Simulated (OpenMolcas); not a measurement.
# Pt⁴⁺ with 6 ligands (chloride): CASSCF and CASPT2 levels and susceptibility, part 2 of 2

Which state of Pt⁴⁺ lies lowest among these ligands, how large is the field, and what χT follows?

OpenMolcas 26.06; ANO-RCC-VTZP, DKH2, active space 6 electrons in 5 orbitals (5d), orbitals: per spin and parity. Surroundings: 6 ligands (chloride) in octahedron coordination (Oh) at 2.38 Å. A charge of +0.333 e stands 2.8 Å behind each ligand. Ligand basis ANO-RCC-VDZP. Earlier steps stand in the parts before.

**7. CASPT2: IPEA 0.25, imaginary shift 0.1 (closed shells correlated: 5s 5p of the metal, with ligand shells; the Frozen line counts the rest)**

Contents of a.inp:

```
>>> COPY JOB001 $Project.JobIph
&CASPT2
Multistate=5 1 2 3 4 5
NoMult
Frozen=29 31
IPEA=0.25
Imaginary=0.1
MaxIter=60
WThr=0.0 0.3 0.05
PrWF=0.5
NoMix
>>> COPY JOB002 $Project.JobIph
&CASPT2
Multistate=45 1 2 3 4 5 6 7 8 9 10 11 12 13 14 15 16 17 18 19 20 21 22
23 24 25 26 27 28 29 30 31 32 33 34 35 36 37 38 39 40 41 42 43 44 45
NoMult
Frozen=29 31
IPEA=0.25
Imaginary=0.1
MaxIter=60
WThr=0.0 0.3 0.05
PrWF=0.5
NoMix
>>> COPY JOB003 $Project.JobIph
&CASPT2
Multistate=50 1 2 3 4 5 6 7 8 9 10 11 12 13 14 15 16 17 18 19 20 21 22
23 24 25 26 27 28 29 30 31 32 33 34 35 36 37 38 39 40 41 42 43 44 45 46
47 48 49 50
NoMult
Frozen=29 31
IPEA=0.25
Imaginary=0.1
MaxIter=60
WThr=0.0 0.3 0.05
PrWF=0.5
NoMix
```

Launch:

```sh
$ OMP_NUM_THREADS=1 MOLCAS_MEM=2457 MOLCAS_PROJECT=a pymolcas a.inp > a.log
```

The log of the run:

```text
Orbital specifications:
      -----------------------

      Symmetry species                           1   2
                                                ag  au
      Frozen orbitals                           29  31
      Inactive orbitals                         13  15
      Active orbitals                            5   0
      Secondary orbitals                        49  50
      Deleted orbitals                           0   0
      Number of basis functions                 96  96
Type of calculation                        SS-CASPT2
      Fock operator                              state-specific
      IPEA shift                                 0.25
      Real shift                                 0.00
      Imaginary shift                            0.10
      The input orbitals will be transformed to quasi-canonical
Reference energy:      -21161.9755600134
      E2 (Non-variational):      -1.5732911164
      Shift correction:          -0.0036737757
      E2 (Variational):          -1.5769648922
      Total energy:          -21163.5525249056
      Residual norm:              0.0000008538
      Reference weight:           0.61447
      Contributions to the CASPT2 correlation energy
      Active & Virtual Only:         -0.0615220047
      One Inactive Excited:          -0.3722541763
      Two Inactive Excited:          -1.1395149354
Reference energy:      -21161.9755600133
      E2 (Non-variational):      -1.5733071769
      Shift correction:          -0.0036749458
      E2 (Variational):          -1.5769821227
      Total energy:          -21163.5525421360
      Residual norm:              0.0000009083
      Reference weight:           0.61446
      Contributions to the CASPT2 correlation energy
      Active & Virtual Only:         -0.0615147108
      One Inactive Excited:          -0.3722711934
      Two Inactive Excited:          -1.1395212727
::    CASPT2 Root  1     Total energy: -21163.55252491
::    CASPT2 Root  2     Total energy: -21163.55254214
::    CASPT2 Root  3     Total energy: -21163.55252359
::    CASPT2 Root  4     Total energy: -21163.41825721
::    CASPT2 Root  5     Total energy: -21163.41812746
Orbital specifications:
      -----------------------

      Symmetry species                           1   2
                                                ag  au
      Frozen orbitals                           29  31
      Inactive orbitals                         13  15
      Active orbitals                            5   0
      Secondary orbitals                        49  50
      Deleted orbitals                           0   0
      Number of basis functions                 96  96
Type of calculation                        SS-CASPT2
      Fock operator                              state-specific
      IPEA shift                                 0.25
      Real shift                                 0.00
      Imaginary shift                            0.10
      The input orbitals will be transformed to quasi-canonical
Reference energy:      -21162.0327787590
      E2 (Non-variational):      -1.6098607914
      Shift correction:          -0.0033692918
      E2 (Variational):          -1.6132300832
      Total energy:          -21163.6460088422
      Residual norm:              0.0000005025
      Reference weight:           0.61429
      Contributions to the CASPT2 correlation energy
      Active & Virtual Only:         -0.0619665518
      One Inactive Excited:          -0.3815822831
      Two Inactive Excited:          -1.1663119565
Reference energy:      -21162.0327787589
      E2 (Non-variational):      -1.6097734958
      Shift correction:          -0.0033636094
      E2 (Variational):          -1.6131371052
      Total energy:          -21163.6459158641
      Residual norm:              0.0000004977
      Reference weight:           0.61437
      Contributions to the CASPT2 correlation energy
      Active & Virtual Only:         -0.0619668817
      One Inactive Excited:          -0.3815854869
      Two Inactive Excited:          -1.1662211272
::    CASPT2 Root  1     Total energy: -21163.64600884
::    CASPT2 Root  2     Total energy: -21163.64591586
::    CASPT2 Root  3     Total energy: -21163.64602009
::    CASPT2 Root  4     Total energy: -21163.63463007
::    CASPT2 Root  5     Total energy: -21163.63461718
::    CASPT2 Root  6     Total energy: -21163.63467212
::    CASPT2 Root  7     Total energy: -21163.54416499
::    CASPT2 Root  8     Total energy: -21163.54412160
::    CASPT2 Root  9     Total energy: -21163.54409932
::    CASPT2 Root 10     Total energy: -21163.54283671
::    CASPT2 Root 11     Total energy: -21163.54300405
::    CASPT2 Root 12     Total energy: -21163.54299180
::    CASPT2 Root 13     Total energy: -21163.53574042
::    CASPT2 Root 14     Total energy: -21163.53534932
::    CASPT2 Root 15     Total energy: -21163.53572610
::    CASPT2 Root 16     Total energy: -21163.53815005
::    CASPT2 Root 17     Total energy: -21163.53849006
::    CASPT2 Root 18     Total energy: -21163.53737136
::    CASPT2 Root 19     Total energy: -21163.53726254
::    CASPT2 Root 20     Total energy: -21163.53726609
::    CASPT2 Root 21     Total energy: -21163.51260700
::    CASPT2 Root 22     Total energy: -21163.50518951
::    CASPT2 Root 23     Total energy: -21163.50518922
::    CASPT2 Root 24     Total energy: -21163.50529206
::    CASPT2 Root 25     Total energy: -21163.43507643
::    CASPT2 Root 26     Total energy: -21163.43453350
::    CASPT2 Root 27     Total energy: -21163.42714716
::    CASPT2 Root 28     Total energy: -21163.42998524
::    CASPT2 Root 29     Total energy: -21163.42996671
::    CASPT2 Root 30     Total energy: -21163.43185319
Orbital specifications:
      -----------------------

      Symmetry species                           1   2
                                                ag  au
      Frozen orbitals                           29  31
      Inactive orbitals                         13  15
      Active orbitals                            5   0
      Secondary orbitals                        49  50
      Deleted orbitals                           0   0
      Number of basis functions                 96  96
Type of calculation                        SS-CASPT2
      Fock operator                              state-specific
      IPEA shift                                 0.25
      Real shift                                 0.00
      Imaginary shift                            0.10
      The input orbitals will be transformed to quasi-canonical
Reference energy:      -21162.1206183993
      E2 (Non-variational):      -1.6146871525
      Shift correction:          -0.0029489048
      E2 (Variational):          -1.6176360573
      Total energy:          -21163.7382544566
      Residual norm:              0.0000001790
      Reference weight:           0.61981
      Contributions to the CASPT2 correlation energy
      Active & Virtual Only:         -0.0623983505
      One Inactive Excited:          -0.3757673657
      Two Inactive Excited:          -1.1765214364
Reference energy:      -21162.0151893042
      E2 (Non-variational):      -1.6210473086
      Shift correction:          -0.0034436068
      E2 (Variational):          -1.6244909154
      Total energy:          -21163.6396802196
      Residual norm:              0.0000003156
      Reference weight:           0.61063
      Contributions to the CASPT2 correlation energy
      Active & Virtual Only:         -0.0570370863
      One Inactive Excited:          -0.3885558953
      Two Inactive Excited:          -1.1754543270
::    CASPT2 Root  1     Total energy: -21163.73825446
::    CASPT2 Root  2     Total energy: -21163.63968022
::    CASPT2 Root  3     Total energy: -21163.63977248
::    CASPT2 Root  4     Total energy: -21163.63978943
::    CASPT2 Root  5     Total energy: -21163.61936988
::    CASPT2 Root  6     Total energy: -21163.61941780
::    CASPT2 Root  7     Total energy: -21163.61937818
::    CASPT2 Root  8     Total energy: -21163.54585289
::    CASPT2 Root  9     Total energy: -21163.54667280
::    CASPT2 Root 10     Total energy: -21163.54668435
::    CASPT2 Root 11     Total energy: -21163.54336118
::    CASPT2 Root 12     Total energy: -21163.54675803
::    CASPT2 Root 13     Total energy: -21163.53890566
::    CASPT2 Root 14     Total energy: -21163.52799192
::    CASPT2 Root 15     Total energy: -21163.53142722
::    CASPT2 Root 16     Total energy: -21163.53142748
::    CASPT2 Root 17     Total energy: -21163.53073563
::    CASPT2 Root 18     Total energy: -21163.52893819
::    CASPT2 Root 19     Total energy: -21163.53143569
::    CASPT2 Root 20     Total energy: -21163.54274382
::    CASPT2 Root 21     Total energy: -21163.51463879
::    CASPT2 Root 22     Total energy: -21163.51492837
::    CASPT2 Root 23     Total energy: -21163.49828908
::    CASPT2 Root 24     Total energy: -21163.50036401
::    CASPT2 Root 25     Total energy: -21163.50347733
::    CASPT2 Root 26     Total energy: -21163.48137304
::    CASPT2 Root 27     Total energy: -21163.48237698
::    CASPT2 Root 28     Total energy: -21163.46417810
::    CASPT2 Root 29     Total energy: -21163.43382328
::    CASPT2 Root 30     Total energy: -21163.43925460
```

This run took 15 min in all on 1 thread of Intel Xeon Platinum 8259CL at 2.50GHz (Skylake/Cascade Lake), shared host.

SS-CASPT2: lowest energy less the reference's lowest, -1.6176 hartree; reference weights 0.548 to 0.620.

Spin-free states, with their symmetry labels:

| state | degeneracy | E (cm-1) |
| --- | --- | --- |
| 1A1 | 1 | 0 |
| triplet | 3 | 20252 |
| singlet | 3 | 21620 |
| triplet | 3 | 22741 |
| singlet | 3 | 26088 |
| 5T2 | 3 | 40762 |
| singlet | 3 | 42106 |
| 1E | 2 | 42401 |
| triplet | 3 | 42606 |
| triplet | 3 | 42866 |
| singlet | 1 | 42910 |
| singlet | 1 | 43752 |
| 3E | 2 | 43881 |
| triplet | 3 | 44104 |
| triplet | 3 | 44476 |
| singlet | 3 | 45625 |
| singlet | 3 | 45645 |
| 1E | 2 | 49046 |
| triplet | 1 | 49524 |
| triplet | 3 | 51144 |
| singlet | 3 | 52135 |
| 1E | 2 | 56269 |
| singlet | 1 | 60153 |
| singlet | 3 | 65679 |

With spin-orbit coupling:

```tsv
E (cm-1)	Degeneracy	2S+1
0	1	1
17850	2	3
18380	3	3
18650	3	3
23910	3	3
24060	1	3
24920	2	3
25710	3	3
25870	3	3
26540	1	3
28000	3	1
36790	3	5
38980	2	3
41450	3	5
41490	1	3
41500	2	5
42160	3	3
42800	3	3
42810	1	5
42850	3	3
43120	1	3
43240	3	3
43450	3	3
43480	2	3
```

Powder χT (cm³ K/mol): 0.00 at 2 K, 0.00 at 5 K, 0.00 at 10 K, 0.00 at 20 K, 0.00 at 50 K, 0.00 at 100 K, 0.01 at 150 K, 0.01 at 200 K, 0.01 at 250 K, 0.01 at 300 K.

**8. The methods side by side**

A. CASSCF
B. SS-CASPT2, IPEA 0.25, imaginary shift 0.1 (closed shells correlated: 5s 5p of the metal, with ligand shells; the Frozen line counts the rest)

| method | ground state | first state of that spin (cm-1) | first gap with spin-orbit (cm-1) | χT at 300 K |
| --- | --- | --- | --- | --- |
| A | 1A1 | singlet 23140 | 17325.4 | 0.01 |
| B | 1A1 | singlet 21620 | 17849.0 | 0.01 |

**9. Results**

This closing draws on all 2 parts.

| quantity | value |
| --- | --- |
| method | SS-CASPT2, IPEA 0.25, imaginary shift 0.1 (closed shells correlated: 5s 5p of the metal, with ligand shells; the Frozen line counts the rest) |
| spin-free ground state | 1A1, 1-fold in its orbital part |
| first state of the same spin within the active space | singlet at 21600 cm⁻¹ |
| lowest level | 1-fold |
| next level | 17849.0 cm⁻¹ |
| χT at 300 K | 0.01 cm³ K/mol |
| effective moment at 300 K | 0.30 μB |

Cost by method:

```
                                              method  time of its own steps  time with the reference
                                           A. CASSCF                2.5 min                  2.5 min
B. SS-CASPT2, IPEA 0.25, imaginary shift 0.1, +5s 5p                 15 min                   17 min
```

Times are of one thread on a shared host.

The spin-free ground state (1A1) is 1-fold and has less than the highest spin computed. CASPT2 does not keep the components of a term degenerate, and the means are used. With metal d orbitals alone active, the gaps between spin states are rough; where two lie within a few thousand cm-1, their order is open. The bonds are covalent and no ligand orbital is active, so the numbers are rough.
